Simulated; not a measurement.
# C3H12AlN (SMILES C[N+](C)(C)[AlH3-]): wB97X/6-31G(d) (spherical functions)

Aim: the electronic atomisation energy of C3H12AlN at wB97X/6-31G* (spherical functions), from 5 runs. 

The calculation is run with an electronic-structure code.

63 further runs of the same task are left out: 4 that didn't finish, 59 set aside as unsound or not needed.

### 1 The molecule

C3H12AlN: 17 atoms, total charge 0, spin state singlet. As SMILES, `C[N+](C)(C)[AlH3-]`. The coordinates come from a PBE0-D4/def2-TZVP relaxation.

Bond lengths: C1–N2 1.467 Å, N2–C3 1.467 Å, N2–C4 1.467 Å, N2–Al5 2.053 Å, C1–H6 1.090 Å, C1–H7 1.096 Å, C1–H8 1.090 Å, C3–H9 1.090 Å, C3–H10 1.090 Å, C3–H11 1.096 Å, C4–H12 1.090 Å, C4–H13 1.096 Å, C4–H14 1.090 Å, Al5–H15 1.606 Å, Al5–H16 1.606 Å, Al5–H17 1.606 Å. Some angles: C1–N2–C3 110.1°, C1–N2–C4 110.1°, C1–N2–Al5 108.8°, C3–N2–C4 110.1°, C3–N2–Al5 108.8°, C4–N2–Al5 108.8°, N2–C1–H6 109.2°, N2–C1–H7 110.6°, N2–C1–H8 109.2°, N2–C3–H9 109.2°.

### 2 The energy at wB97X/6-31G(d) (spherical functions)

The input, job.yaml:

```yaml
crystal:
  periodic: [false, false, false]
  atoms:
    - {symbol: C, position_ang: [-0.410030, 0.333490, -1.422360]}
    - {symbol: N, position_ang: [0.091540, -0.040900, -0.095470]}
    - {symbol: C, position_ang: [1.374430, 0.621560, 0.164800]}
    - {symbol: C, position_ang: [0.248370, -1.496930, -0.007280]}
    - {symbol: Al, position_ang: [-1.266110, 0.565730, 1.320390]}
    - {symbol: H, position_ang: [-0.544290, 1.414480, -1.463590]}
    - {symbol: H, position_ang: [0.293440, 0.022320, -2.203250]}
    - {symbol: H, position_ang: [-1.374660, -0.145770, -1.589950]}
    - {symbol: H, position_ang: [1.721230, 0.353090, 1.162760]}
    - {symbol: H, position_ang: [1.236220, 1.701960, 0.121050]}
    - {symbol: H, position_ang: [2.123090, 0.318450, -0.576240]}
    - {symbol: H, position_ang: [0.596680, -1.760740, 0.991400]}
    - {symbol: H, position_ang: [0.969260, -1.853650, -0.751970]}
    - {symbol: H, position_ang: [-0.717070, -1.973220, -0.178530]}
    - {symbol: H, position_ang: [-1.270920, 2.146180, 1.036030]}
    - {symbol: H, position_ang: [-2.552060, -0.268800, 0.842230]}
    - {symbol: H, position_ang: [-0.519120, 0.062750, 2.649950]}
basis:
  gaussian:
    orbitals: 6-31G_st_-spherical.json
accuracy: high
output:
  orbitals: {seedname: orbitals}
hamiltonian:
  xc: {name: wB97X}
```

The basis set 6-31G* is read from a file made from the Basis Set Exchange's data (not shown).

The run is started by

```sh
$ dft run job.yaml --threads 1 --pin off --max-ram 3480MiB --events-out events.jsonl --progress --plain --runs-dir runs
```

Standard output:

```text
Warning: RAYON_NUM_THREADS=1 ignored (pool sized by the plan → 1); use --threads N
Functional definition: wB97X
  name "wB97X"
  parameter omega = 0.3/bohr
  parameter cx = 0.157706
  parameter cx1 = 0.726479
  parameter cx2 = 1.04760
  parameter cx3 = -5.70635
  parameter cx4 = 13.2794
  parameter css1 = -4.33879
  parameter css2 = 18.2308
  parameter css3 = -31.7430
  parameter css4 = 17.2901
  parameter cos1 = 2.37031
  parameter cos2 = -11.3995
  parameter cos3 = 6.58405
  parameter cos4 = -3.78132
  exchange = spin_sum(e_x_unif_sr(omega)*poly(b97_u_x, 1 - cx, cx1, cx2, cx3, cx4)) + cx*exact_x_sr(omega)
      + exact_x_lr(omega)
  correlation = spin_sum(e_c_pw_same_spin*poly(b97_u_same, 1, css1, css2, css3, css4))
      + integral(e_c_pw_opposite_spin*poly(b97_u_opposite, 1, cos1, cos2, cos3, cos4))
2577 factors; integrals over basis functions are off by at most 3.6e-9 eV
494 factors; integrals over basis functions are off by at most 2.1e-9 eV
mean field evaluation 1: about -11389.9971 eV, gradient 2.6e1 eV
mean field evaluation 2: about -11391.1546 eV, gradient 1.6e1 eV
mean field evaluation 4: about -11391.7401 eV, gradient 1.4e0 eV
mean field evaluation 8: about -11391.9940 eV, gradient 1.0e-2 eV
mean field evaluation 16: about -11391.9940 eV, gradient 5.5e-6 eV
mean field -11391.99397120 eV, -418.6480566707 hartree, gradient 3.2e-8 eV, S^2 0.000000; 0 other end points of the search recorded, 0 dependent functions left out
reference -11391.99396730 eV, -418.6480565276 hartree; 25, 25 occupied and 73, 73 virtual orbitals, 2577 factors
Total energy: -11391.99396730 eV, -418.6480565276 hartree
```

It took 37 s on 1 thread of Intel Xeon Platinum 8488C (Sapphire Rapids), shared host; peak memory 0.79 GiB.

### 3 The Al atom at the same level

The input, run.yaml:

```yaml
crystal:
  periodic: [false, false, false]
  atoms:
    - symbol: Al
      position_ang: [0.000000, 0.000000, 0.000000]
basis:
  gaussian: {orbitals: 6-31G_st_-spherical.json}
magnetization: {spin_polarized: true, initial_magnetization: 1}
hamiltonian: {xc: {name: wB97X}}
accuracy: high
```

The basis set 6-31G* is read from a file made from the Basis Set Exchange's data (not shown).

The run is started by

```sh
$ dft run run.yaml --threads 1 --pin off --max-ram 3480MiB --events-out events.jsonl --progress --plain --runs-dir runs
```

Standard output, shortened:

```text
Warning: RAYON_NUM_THREADS=1 ignored (pool sized by the plan → 1); use --threads N
Functional definition: wB97X
  name "wB97X"
[...]
      + exact_x_lr(omega)
[...]
      + integral(e_c_pw_opposite_spin*poly(b97_u_opposite, 1, cos1, cos2, cos3, cos4))
140 factors; integrals over basis functions are off by at most 3.7e-9 eV
76 factors; integrals over basis functions are off by at most 7.6e-10 eV
[...]
mean field -6594.18139004 eV, -242.3316963875 hartree, gradient 9.0e-8 eV, S^2 0.753464; 0 other end points of the search recorded, 0 dependent functions left out
reference -6594.18138938 eV, -242.3316963629 hartree; 7, 6 occupied and 11, 12 virtual orbitals, 140 factors
Total energy: -6594.18138938 eV, -242.3316963629 hartree
```

Run time: 2.1 s. Hardware: 1 thread of Intel Xeon Platinum 8488C (Sapphire Rapids), shared host; peak memory 0.23 GiB.

### 4 The C atom at the same level

The input, job.yaml:

```yaml
crystal:
  periodic: [false, false, false]
  atoms:
    - {symbol: C, position_ang: [0.000000, 0.000000, 0.000000]}
basis:
  gaussian:
    orbitals: 6-31G_st_-spherical.json
total_charge: 0
magnetization:
  spin_polarized: true
  initial_magnetization: 2
hamiltonian:
  xc: {name: wB97X}
accuracy: high
```

The basis set 6-31G* is read from a file made from the Basis Set Exchange's data (not shown).

The run is started by

```sh
$ dft run job.yaml --threads 1 --pin off --max-ram 3480MiB --events-out events.jsonl --progress --plain --runs-dir runs
```

Standard output, shortened:

```text
Warning: RAYON_NUM_THREADS=1 ignored (pool sized by the plan → 1); use --threads N
Functional definition: wB97X
  name "wB97X"
[...]
      + exact_x_lr(omega)
[...]
      + integral(e_c_pw_opposite_spin*poly(b97_u_opposite, 1, cos1, cos2, cos3, cos4))
96 factors; integrals over basis functions are off by at most 1.1e-9 eV
55 factors; integrals over basis functions are off by at most 1.7e-9 eV
[...]
mean field -1029.49055229 eV, -37.8330799828 hartree, gradient 4.4e-9 eV, S^2 2.003607; 0 other end points of the search recorded, 0 dependent functions left out
reference -1029.49055193 eV, -37.8330799696 hartree; 4, 2 occupied and 10, 12 virtual orbitals, 96 factors
Total energy: -1029.49055193 eV, -37.8330799696 hartree
```

It took 0.78 s on 1 thread of Intel Xeon Platinum 8488C (Sapphire Rapids), shared host; peak memory 0.15 GiB.

### 5 The H atom

The input, job.yaml:

```yaml
basis:
  gaussian:
    orbitals: "6-31G*"
crystal:
  periodic: [false, false, false]
  atoms:
    - {symbol: H, position_ang: [0.000000, 0.000000, 0.000000]}
hamiltonian:
  xc: {name: wB97X}
accuracy: high
magnetization:
  spin_polarized: true
  initial_magnetization: 1
```

Run the same way, it converges to -0.49932 Eh (log not shown).

### 6 The N atom

The input, job.yaml:

```yaml
crystal:
  periodic: [false, false, false]
  atoms:
    - {symbol: "N", position_ang: [0.000000, 0.000000, 0.000000]}
basis:
  gaussian: {orbitals: 6-31G_st_-spherical.json}
magnetization: {spin_polarized: true, initial_magnetization: 3}
hamiltonian: {xc: {name: wB97X}}
accuracy: high
```

The basis set 6-31G* is read from a file made from the Basis Set Exchange's data (not shown).

Run the same way, it converges to -54.57213 Eh (log not shown).

### 7 Summary of results

At wB97X/6-31G* (spherical functions):

| quantity | value |
| --- | --- |
| molecule: total energy | -418.64806 Eh |
| molecule: HOMO energy | -9.71 eV |
| molecule: LUMO energy | 2.80 eV |
| molecule: HOMO–LUMO gap | 12.50 eV |
| Al atom: total energy | -242.33170 Eh |
| Al atom: ⟨S²⟩ | 0.753 |
| C atom: total energy | -37.83308 Eh |
| C atom: ⟨S²⟩ | 2.004 |
| H atom: total energy | -0.49932 Eh |
| H atom: ⟨S²⟩ | 0.750 |
| N atom: total energy | -54.57213 Eh |
| N atom: ⟨S²⟩ | 3.755 |
| electronic atomisation energy | 61.311 eV |

Taking the molecule apart into free atoms costs 61.31 eV (5916 kJ/mol), before zero-point energy and without spin-orbit coupling.
